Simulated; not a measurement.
# PbSe: levels at named points

How do gap and band edges of PbSe move from rung to rung, and at what price?

Computed with an electronic-structure code (DFT PBE+D3(BJ), scalar-relativistic, plane waves, PAW, unless a step's input says otherwise).

That is the level of the relaxation; later steps name their own.

## (1) The structure to begin with

Symmetry: Pnma, No. 62, orthorhombic system. The conventional cell has a = 12.199 Å, b = 4.476 Å, c = 4.764 Å, α = 90.00°, β = 90.00°, γ = 90.00°. Pb (site symmetry m) is surrounded by 3 Se at 2.88 to 3.03 Å. Se (site symmetry m) is surrounded by 3 Pb at 2.88 to 3.03 Å.

Coordinates:

```cif
data_structure
_symmetry_space_group_name_H-M 'Pnma'
_symmetry_Int_Tables_number 62
_cell_length_a 12.1988
_cell_length_b 4.4757
_cell_length_c 4.7641
_cell_angle_alpha 90.000
_cell_angle_beta 90.000
_cell_angle_gamma 90.000
_cell_volume 260.11
loop_
_atom_site_label
_atom_site_type_symbol
_atom_site_symmetry_multiplicity
_atom_site_Wyckoff_symbol
_atom_site_fract_x
_atom_site_fract_y
_atom_site_fract_z
_atom_site_occupancy
Pb1 Pb 4 c 0.12300 0.25000 0.09100 1
Se1 Se 4 c 0.35700 0.25000 0.01600 1
```

## (2) Quick check of gap, pressure and forces

Input file input.yaml:

```yaml
crystal:
  lattice:
    - [12.19875704, 0.0, 0.0]
    - [0.0, 4.4757261, 0.0]
    - [0.0, 0.0, 4.76413804]
  atoms:
    - { symbol: Pb, position: [0.123, 0.25, 0.091] }
    - { symbol: Pb, position: [0.377, 0.75, 0.591] }
    - { symbol: Pb, position: [0.623, 0.25, 0.409] }
    - { symbol: Pb, position: [0.877, 0.75, 0.909] }
    - { symbol: Se, position: [0.357, 0.25, 0.016] }
    - { symbol: Se, position: [0.143, 0.75, 0.516] }
    - { symbol: Se, position: [0.857, 0.25, 0.484] }
    - { symbol: Se, position: [0.643, 0.75, 0.984] }
basis:
  ecutwfc: 420
kpoints:
  mp_grid: { grid: [2, 4, 4] }
hamiltonian:
  xc: pbe
  dispersion: d3bj
scf:
  occupations: { method: gaussian, width: 0.1 }
output:
  forces: true
  stress: true
  eigenvalues: true
```

The run is started by

```console
> dft run input.yaml --threads 4 --pin off --max-ram 10240MiB --backend cpu --events-out ev --progress --plain --runs-dir out
```

Output (excerpt; [...] marks lines left out):

```text
[...]
SCF converged after 6 iterations
Free energy (F): -69508.595360 eV
[...]
E sigma→0 (E₀):  -69508.595360 eV
Fermi energy:    7.217942 eV
[...]
--- Forces (eV/Å), atoms counted from 1 ---
  atom   1  Pb     0.38943645     0.00000000     0.26371674
  atom   2  Pb    -0.38943645     0.00000000     0.26371674
  atom   3  Pb     0.38943645     0.00000000    -0.26371674
  atom   4  Pb    -0.38943645     0.00000000    -0.26371674
  atom   5  Se    -0.03145434     0.00000000    -0.15560647
  atom   6  Se     0.03145434     0.00000000    -0.15560647
  atom   7  Se    -0.03145434     0.00000000     0.15560647
  atom   8  Se     0.03145434     0.00000000     0.15560647
[...]
--- Stress (GPa, compression-positive) ---
       -1.667215       0.000000       0.000000
        0.000000      -2.778969       0.000000
        0.000000       0.000000      -4.289063
  P = ⅓ Tr σ = -2.9117 GPa (-29.117 kbar)
--- Band table (eV; the first three rows and the last of 18) ---
[...]
```

Run time: 4.1 s. Hardware: 4 threads of AMD EPYC 9R14 (Zen 4), shared host; peak memory 0.92 GiB.

From the probe: pressure -2.9 GPa, largest force 0.47 eV/Å, gap on this mesh 1.38 eV. The gap decides the next run's mesh: 4×6×6 points and a smearing of 0.02 eV.

## (3) Relaxing cell and atoms

input.yaml, as its differences from that of step 2:

```diff
@@ -17,3 +17,3 @@
 kpoints:
-  mp_grid: { grid: [2, 4, 4] }
+  mp_grid: { grid: [4, 6, 6] }
 hamiltonian:
@@ -22,3 +22,3 @@
 scf:
-  occupations: { method: gaussian, width: 0.1 }
+  occupations: { method: gaussian, width: 0.02 }
 output:
@@ -27 +27,10 @@
   eigenvalues: true
+  write_density: true
+  write_potential: true
+  elf: true
+  volumetric_format: npy
+relax:
+  adjacent_minimum: "off"
+  f_tol: 0.005
+  max_steps: 80
+  cell: { stress_tol: 0.05 }
```

The run is started by

```console
> dft run input.yaml --threads 4 --pin off --max-ram 10240MiB --backend cpu --events-out ev --progress --plain --runs-dir out
```

Output:

```text
Warning: RAYON_NUM_THREADS=4 ignored (pool sized by the plan → 4); use --threads N
Engine: dft, x86_64-unknown-linux-gnu
Pseudopotentials: kind: paw
Pseudopotential: Pb, paw, valence charge 14, recommended cutoff 420 eV (normal), Pb.paw
Pseudopotential: Se, paw, valence charge 16, recommended cutoff 420 eV (normal), Se.paw
Functional definition: PBE
  parameter kappa = 0.804
  parameter beta = 0.06672455060314922
  exchange = pbe_x(kappa = kappa, mu = beta*pi^2/3)
  correlation = pbe_c(beta = beta)
Crystal: 8 atoms, lattice volume = 260.114 Å³
Basis set: ecut = 420 eV, 5081 PW (Γ), exchange–correlation on 180×60×64 points (8 copies of the dense FFT grid, shifted against one another)
Bands: 72, of which v1, the nominal top of the filled ones, is band 60 counted from 1 (59 counted from 0)
Symmetry: 8 space group operations
Space group: Pnma (ITA 62), of the structure as read, at distance tolerance 6.4e-5 Å
k-points: 48 of 144
Non-local potential: Pb, projectors of the file, l = 0: 2, l = 1: 2, l = 2: 2, l = 3: 2
Non-local potential: Se, projectors of the file, l = 0: 2, l = 1: 2, l = 2: 3, l = 3: 1
PAW form: soft (Blöchl's): semilocal exchange-correlation on the pseudo side does not see the compensation charge
PAW one-centre angular grid: Pb, 590 points (default); XC on 64 Gauss nodes
PAW one-centre angular grid: Se, 590 points (default); XC on 64 Gauss nodes
Initial density: superposition of atomic densities (neutral atoms: chi_scale 0, normalization atom), corrected by the library's trained network
Initial wavefunctions: pseudopotential atomic-orbital guess
Functional: x = pbe(κ = 0.804, μ = 0.2195149727645171), c = pbe(β = 0.06672455060314922)
SCF iter   1: F=—  HF=-69508.592610 eV  |F-HF|=—  |Δ(HF+E_count)|=         —  Δρ=9.56e-4  dr2=1.98e-3  ethr=1.77e-3  ⟨swp⟩=6.4  Hψ=12903  notcnv=0  defer=3
preconditioner: auto → Resta (q_TF=auto, 2.398 Å⁻¹)  ε∞=3.1  [insulator: Δε(μ)=1.094 eV  Ē_g=14.102 eV  σ=0.020 eV  W_gap=1.00  n_scr=56 (ndim 8)  ℏωp=20.6 eV  f_vac=0.014  D(μ)=0.00/eV (n_scr^D=0)  ε∞_Penn≈3.1]
SCF iter   2: F=—  HF=-69508.589113 eV  |F-HF|=—  |Δ(HF+E_count)|=   3.50e-3  Δρ=5.48e-4  dr2=6.48e-4  ethr=1.65e-6  ⟨swp⟩=2.0  Hψ=6061  notcnv=0  defer=203
SCF iter   3: F=—  HF=-69508.589475 eV  |F-HF|=—  |Δ(HF+E_count)|=   3.63e-4  Δρ=1.93e-4  dr2=9.73e-5  ethr=5.40e-7  ⟨swp⟩=2.0  Hψ=5089  notcnv=0  defer=203
SCF iter   4: F=—  HF=-69508.589766 eV  |F-HF|=—  |Δ(HF+E_count)|=   2.91e-4  Δρ=7.65e-5  dr2=1.33e-5  ethr=8.11e-8  ⟨swp⟩=2.0  Hψ=4129  notcnv=0  defer=203
SCF iter   5: F=—  HF=-69508.589769 eV  |F-HF|=—  |Δ(HF+E_count)|=   2.62e-6  Δρ=2.61e-5  dr2=2.61e-6  ethr=1.11e-8  ⟨swp⟩=2.0  Hψ=6049  notcnv=0  defer=203
SCF iter   6: F=-69508.589769 eV  HF=-69508.589769 eV  |F-HF|=8.99e-8  |Δ(HF+E_count)|=   3.33e-7  Δρ=5.88e-6  dr2=9.00e-8  ethr=8.33e-11  ⟨swp⟩=12.3  Hψ=27961  notcnv=0
WARN: dispersion: an atom stands within reach of a switch of its C6 between two reference coordination numbers of its element: through that C6 alone, e_disp changes by 0.025 eV or more while the distances to its neighbours run over a stretch of 0.05 Å that contains this geometry (sites counted from 0 in the run's list of atoms or, in a supercell that it derives, in that cell's: here a list of 8) — site 0 (Pb): coordination number 3.288 (about 2.98 to 3.59 with every neighbour 0.05 Å farther or nearer), switch near 3.409 between the references 2.908 (weight 0.72) and 3.910 (weight 0.28), e_disp changing by some 0.03 eV; site 1 (Pb): coordination number 3.288 (about 2.98 to 3.59 with every neighbour 0.05 Å farther or nearer), switch near 3.409 between the references 2.908 (weight 0.72) and 3.910 (weight 0.28), e_disp changing by some 0.03 eV; site 2 (Pb): coordination number 3.288 (about 2.98 to 3.59 with every neighbour 0.05 Å farther or nearer), switch near 3.409 between the references 2.908 (weight 0.72) and 3.910 (weight 0.28), e_disp changing by some 0.03 eV; site 3 (Pb): coordination number 3.288 (about 2.98 to 3.59 with every neighbour 0.05 Å farther or nearer), switch near 3.409 between the references 2.908 (weight 0.72) and 3.910 (weight 0.28), e_disp changing by some 0.03 eV; some 0.11 eV in sum. This is how the published method behaves, and the energy and the forces stay consistent. Where you compare this geometry's total energy with another's, compare their components.e_disp too, and, where the geometries are yours to choose, keep both on one side of the switch, which a site's coordination number tells: a relaxation that ends in reach of it can search the other side under relax.adjacent_minimum: search, except where no move that the cell, the constraints and the symmetry allow carries the atom there
SCF 1 converged in 6 iterations: F = -69508.589769 eV  dr2 = 9.00e-8
relax step   1: F+E_penalty+E_count = -69508.58976864 eV  Δ(F+E_penalty+E_count) = +0.000e0 eV  max|allowed force component| = 3.747e-1 eV/Å  Δτ_max = 0.0000 Å  P = -2.884 GPa  Ω = 260.114 Å³  (6 SCF iters, dr2 threshold 1.00e-7 eV, accepted)
[... from here on, the SCF cycles and remarks between the steps are left out ...]
relax step   2: F+E_penalty+E_count = -69508.88004050 eV  Δ(F+E_penalty+E_count) = -2.903e-1 eV  max|allowed force component| = 2.613e-1 eV/Å  Δτ_max = 0.1318 Å  P = -0.337 GPa  Ω = 240.905 Å³  energy of the carried Pulay correction = +1.878e-3 eV  (6 SCF iters, dr2 threshold 8.00e-7 eV, accepted)
relax step   3: F+E_penalty+E_count = -69508.97724858 eV  Δ(F+E_penalty+E_count) = -9.721e-2 eV  max|allowed force component| = 1.668e-1 eV/Å  Δτ_max = 0.1752 Å  P = +0.957 GPa  Ω = 226.848 Å³  energy of the carried Pulay correction = +3.418e-3 eV  (6 SCF iters, dr2 threshold 8.00e-7 eV, accepted)
relax step   4: F+E_penalty+E_count = -69509.03940014 eV  Δ(F+E_penalty+E_count) = -6.215e-2 eV  max|allowed force component| = 1.314e-1 eV/Å  Δτ_max = 0.0591 Å  P = +0.248 GPa  Ω = 228.885 Å³  energy of the carried Pulay correction = +3.185e-3 eV  (6 SCF iters, dr2 threshold 8.00e-7 eV, accepted)
relax step   5: F+E_penalty+E_count = -69509.10026867 eV  Δ(F+E_penalty+E_count) = -6.087e-2 eV  max|allowed force component| = 1.127e-1 eV/Å  Δτ_max = 0.2000 Å  P = +0.596 GPa  Ω = 226.991 Å³  energy of the carried Pulay correction = +3.402e-3 eV  (6 SCF iters, dr2 threshold 8.00e-7 eV, accepted)
relax step   6: F+E_penalty+E_count = -69509.18366132 eV  Δ(F+E_penalty+E_count) = -8.339e-2 eV  max|allowed force component| = 1.196e-1 eV/Å  Δτ_max = 0.1976 Å  P = +0.013 GPa  Ω = 230.566 Å³  energy of the carried Pulay correction = +2.996e-3 eV  (6 SCF iters, dr2 threshold 8.00e-7 eV, accepted)
relax step   7: F+E_penalty+E_count = -69509.28744685 eV  Δ(F+E_penalty+E_count) = -1.038e-1 eV  max|allowed force component| = 9.867e-2 eV/Å  Δτ_max = 0.1949 Å  P = -0.199 GPa  Ω = 231.601 Å³  energy of the carried Pulay correction = +2.880e-3 eV  (7 SCF iters, dr2 threshold 8.00e-7 eV, accepted)
relax step   8: F+E_penalty+E_count = -69509.35451589 eV  Δ(F+E_penalty+E_count) = -6.707e-2 eV  max|allowed force component| = 4.154e-2 eV/Å  Δτ_max = 0.1938 Å  P = +0.203 GPa  Ω = 229.875 Å³  energy of the carried Pulay correction = +3.073e-3 eV  (6 SCF iters, dr2 threshold 6.44e-7 eV, accepted)
relax step   9: F+E_penalty+E_count = -69509.29755983 eV  Δ(F+E_penalty+E_count) = +5.696e-2 eV  max|allowed force component| = 9.333e-2 eV/Å  Δτ_max = 0.1964 Å  P = -0.886 GPa  Ω = 235.243 Å³  energy of the carried Pulay correction = +2.480e-3 eV  (7 SCF iters, dr2 threshold 4.38e-7 eV, rejected (line search))
relax step  10: F+E_penalty+E_count = -69509.36380237 eV  Δ(F+E_penalty+E_count) = -9.286e-3 eV  max|allowed force component| = 4.481e-3 eV/Å  Δτ_max = 0.0647 Å  P = -0.047 GPa  Ω = 230.996 Å³  energy of the carried Pulay correction = +2.948e-3 eV  (10 SCF iters, accepted)
relax step  11: F+E_penalty+E_count = -69509.36409410 eV  Δ(F+E_penalty+E_count) = -2.917e-4 eV  max|allowed force component| = 1.175e-3 eV/Å  Δτ_max = 0.0089 Å  P = +0.006 GPa  Ω = 230.760 Å³  energy of the carried Pulay correction = +2.974e-3 eV  (6 SCF iters, dr2 threshold 1.97e-8 eV, accepted)
relax step  12: F+E_penalty+E_count = -69509.36190991 eV  Δ(F+E_penalty+E_count) = +2.184e-3 eV  max|allowed force component| = 1.175e-3 eV/Å  Δτ_max = 0.0000 Å  P = -0.001 GPa  Ω = 230.760 Å³  stress off target by 4.69e-3 GPa  SCF on the basis re-selected at this cell (its energy is not comparable with the rows above)  (6 SCF iters)
basis re-selected at this cell: Δ(F+E_penalty+E_count) = +2.184e-3 eV, ΔP = -0.007 GPa vs the last step (what re-selecting the basis moved, of the pressure what is left beyond the Pulay correction that the steps carried, after the strain that the cell walked since its last selection, with what the two solves' SCF thresholds leave and, on support functions, any second-order correction that the steps lacked; it is no measure of the basis error at this ecutwfc). The dense FFT grid was sized anew with the basis: this SCF ran on 90×30×30 points, the steps before it on 90×30×32, so part of this shift can come from that change (see relax.cell in the input reference). This SCF's stress stands 4.69e-3 GPa from its target on what of the cell is left free (relax.cell.stress_tol is 5.00e-2 GPa) and its largest allowed force component is 1.18e-3 eV/Å (relax.f_tol is 5.00e-3 eV/Å): within both
SCF converged after 6 iterations
Free energy (F): -69509.361910 eV
Harris-Foulkes:  -69509.361910 eV  (|F-HF|=0.00e0)
Internal energy: -69509.361910 eV  (E = F + TS)
E sigma→0 (E₀):  -69509.361910 eV
Fermi energy:    9.083699 eV
--- Per-component energies (eV) ---
  E_band       = -1709.655822
  E_kinetic    = 1624.358081
  E_local      = -14148.928756  (includes V_loc(G=0)·N_el)
  E_nonlocal   = -983.752017
  E_hartree    = 6586.151134
  E_xc         = -1303.082249
  E_vxc        = -925.846159  (∫ρ·V_xc dr)
  E_paw        = -49258.638905  (= ΣΔE_a)
  E_vpaw       = -447.786777  (= ΣTr[D̂ρ^β])
  E_aug_tail   = -0.002497  (compensation charges beyond the density's cutoff)
  E_ewald      = -12022.537725
  E_disp       = -2.928975  (pairwise vdW)
  E_smearing   = -0.000000  (= −TS)
  E_closure    = 0.000000  (closes the sum)
  Σ components = -69509.361910   (vs F -69509.361910, Δ=0.00e0)
--- Forces (eV/Å), atoms counted from 1 ---
  atom   1  Pb    -0.00028475     0.00000000     0.00117548
  atom   2  Pb     0.00028475     0.00000000     0.00117548
  atom   3  Pb    -0.00028475     0.00000000    -0.00117548
  atom   4  Pb     0.00028475     0.00000000    -0.00117548
  atom   5  Se     0.00010203     0.00000000     0.00009000
  atom   6  Se    -0.00010203     0.00000000     0.00009000
  atom   7  Se     0.00010203     0.00000000    -0.00009000
  atom   8  Se    -0.00010203     0.00000000    -0.00009000
  max |Σ_I F_I| component: 2.03e-19 eV/Å
--- Stress (GPa, compression-positive) ---
        0.002955       0.000000       0.000000
        0.000000      -0.001136       0.000000
        0.000000       0.000000      -0.004687
  P = ⅓ Tr σ = -0.0010 GPa (-0.010 kbar)
--- Band table (eV; the first three rows and the last of 48) ---
  k-point 0: bands = ["-38.2676", "-38.2675", "-38.2675", "-38.2675", "-38.2670", "-38.2670", "-38.2670", "-38.2670", "-38.2653", "-38.2653", "-38.2653", "-38.2653", "-38.2648", "-38.2648", "-38.2648", "-38.2648", "-38.2648", "-38.2648", "-38.2647", "-38.2647", "-8.0221", "-7.9450", "-7.9450", "-7.9197", "-7.9109", "-7.9109", "-7.9025", "-7.9025", "-7.9022", "-7.8984", "-7.8980", "-7.8888", "-7.8887", "-7.8813", "-7.8813", "-7.8813", "-7.8813", "-7.8794", "-7.8589", "-7.8588", "-4.6150", "-4.0158", "-4.0154", "-3.2051", "1.5708", "1.5754", "1.5756", "2.6252", "3.9968", "5.7317", "5.7327", "6.3567", "6.3571", "6.3577", "6.3580", "7.0763", "7.0771", "7.0774", "7.3174", "7.3178", "11.3286", "11.3292", "12.6526", "13.5021", "13.5024", "13.6289", "13.6301", "13.6304", "13.6786", "13.6786", "13.6787", "13.6787"]
[... 3 lines left out ...]
--- Relaxed structure (11 steps of the walk, 10 accepted, 1 SCFs on fresh bases) ---
  F+E_penalty+E_count = -69509.36190991 eV   max|allowed force component| = 1.175e-3 eV/Å   (the final SCF, on the basis selected at the relaxed cell)
  cell:  # Å, volume = 230.7601 Å³
    - [12.267781752623927, 0.0, 0.0]
    - [0.0, 4.336853526139767, 0.0]
    - [0.0, 0.0, 4.337305362777447]
  atoms:
    - { symbol: Pb, position: [0.12501152160069343, 0.25, 0.2495822232003193] }
    - { symbol: Pb, position: [0.3749884783993067, 0.7500000000000001, 0.7495822232003193] }
    - { symbol: Pb, position: [0.6250115216006934, 0.25, 0.2504177767996806] }
    - { symbol: Pb, position: [0.8749884783993065, 0.7500000000000001, 0.7504177767996808] }
    - { symbol: Se, position: [0.3749985352156218, 0.25, 0.24973033650527407] }
    - { symbol: Se, position: [0.12500146478437835, 0.7500000000000001, 0.7497303365052741] }
    - { symbol: Se, position: [0.8749985352156217, 0.25, 0.25026966349472596] }
    - { symbol: Se, position: [0.6250014647843783, 0.7500000000000001, 0.750269663494726] }
```

It took 2.3 min on 4 threads of AMD EPYC 9R14 (Zen 4), shared host; peak memory 1.2 GiB.

The steps of the relaxation:

| step | energy from step 1 (eV/cell) | largest force component (eV/Å) | pressure (GPa) | volume (Å³) |
| --- | --- | --- | --- | --- |
| 1 | 0.0000 | 0.3747 | -2.88 | 260.11 |
| 2 | -0.2903 | 0.2613 | -0.34 | 240.91 |
| 3 | -0.3875 | 0.1668 | 0.96 | 226.85 |
| 4 | -0.4496 | 0.1314 | 0.25 | 228.88 |
| 5 | -0.5105 | 0.1127 | 0.60 | 226.99 |
| 6 | -0.5939 | 0.1196 | 0.01 | 230.57 |
| 7 | -0.6977 | 0.0987 | -0.20 | 231.60 |
| 8 | -0.7647 | 0.0415 | 0.20 | 229.88 |
| 9 | -0.7078 | 0.0933 | -0.89 | 235.24 |
| 10 | -0.7740 | 0.0045 | -0.05 | 231.00 |
| 11 | -0.7743 | 0.0012 | 0.01 | 230.76 |
| 12 | -0.7721 | 0.0012 | 0.00 | 230.76 |

Step 1 is the start. Step 12 repeats the geometry before it on a plane-wave basis chosen anew for that cell, so its energy need not be comparable with the rows above. Step 9 was tried and not accepted.

|  | before | after | change |
| --- | --- | --- | --- |
| a (Å) | 12.199 | 12.268 | +0.6 % |
| b (Å) | 4.476 | 4.337 | -3.1 % |
| c (Å) | 4.764 | 4.337 | -9.0 % |
| volume (Å³/atom) | 32.51 | 28.85 | -11.3 % |
| shortest distance (Å) | 2.877 | 3.066 | +6.6 % |
| space group (0.01 Å) | Pnma | Fm-3m | changed |

Forces and stress were held to the start's 8 operations: a distortion of lower symmetry was not tested.

Density in a lattice plane of the grid's cell (edges 12.27 and 4.34 Å, at 0.250 of the third edge), which holds Pb and Se.

Ten even steps from '0' (0.02 e/Å³) to '9' (35.48 e/Å³):
```
000000000000000000000000
000000000000000000000000
000000000000000000000000
000000000000000000000000
000100000100000100000100
001210001910001210001910
000100000100000100000100
000000000000000000000000
```
Columns run along the first of these edges and rows up along the second, over one cell in 24 and 8 even steps from the bottom left corner. Atoms in the plane (fractional): Pb at (0.13, 0.25), Pb at (0.63, 0.25), Se at (0.37, 0.25), Se at (0.87, 0.25).

ELF in the same plane.

Values, 6 rows by 12 columns:
```
0.02 0.07 0.07 0.02 0.12 0.12 0.02 0.07 0.07 0.02 0.12 0.12
0.02 0.07 0.07 0.02 0.12 0.12 0.02 0.07 0.07 0.02 0.12 0.12
0.12 0.34 0.34 0.13 0.72 0.73 0.12 0.34 0.34 0.13 0.72 0.73
0.26 0.28 0.27 0.29 0.71 0.72 0.26 0.28 0.27 0.29 0.71 0.71
0.26 0.28 0.27 0.29 0.71 0.71 0.26 0.28 0.27 0.29 0.71 0.72
0.12 0.34 0.34 0.13 0.72 0.73 0.12 0.34 0.34 0.13 0.72 0.73
```
Columns run along the first of these edges and rows up along the second, over one cell in 12 and 6 even steps from the bottom left corner. Atoms in the plane (fractional): Pb at (0.13, 0.25), Pb at (0.63, 0.25), Se at (0.37, 0.25), Se at (0.87, 0.25).

Both are smooth fields of the valence electrons: close to the nuclei they are not physical.

Outside the cores ELF peaks at 0.80 in the shell around Se, 0.9 Å from Se.

(Part 1 of 2 ends here.)
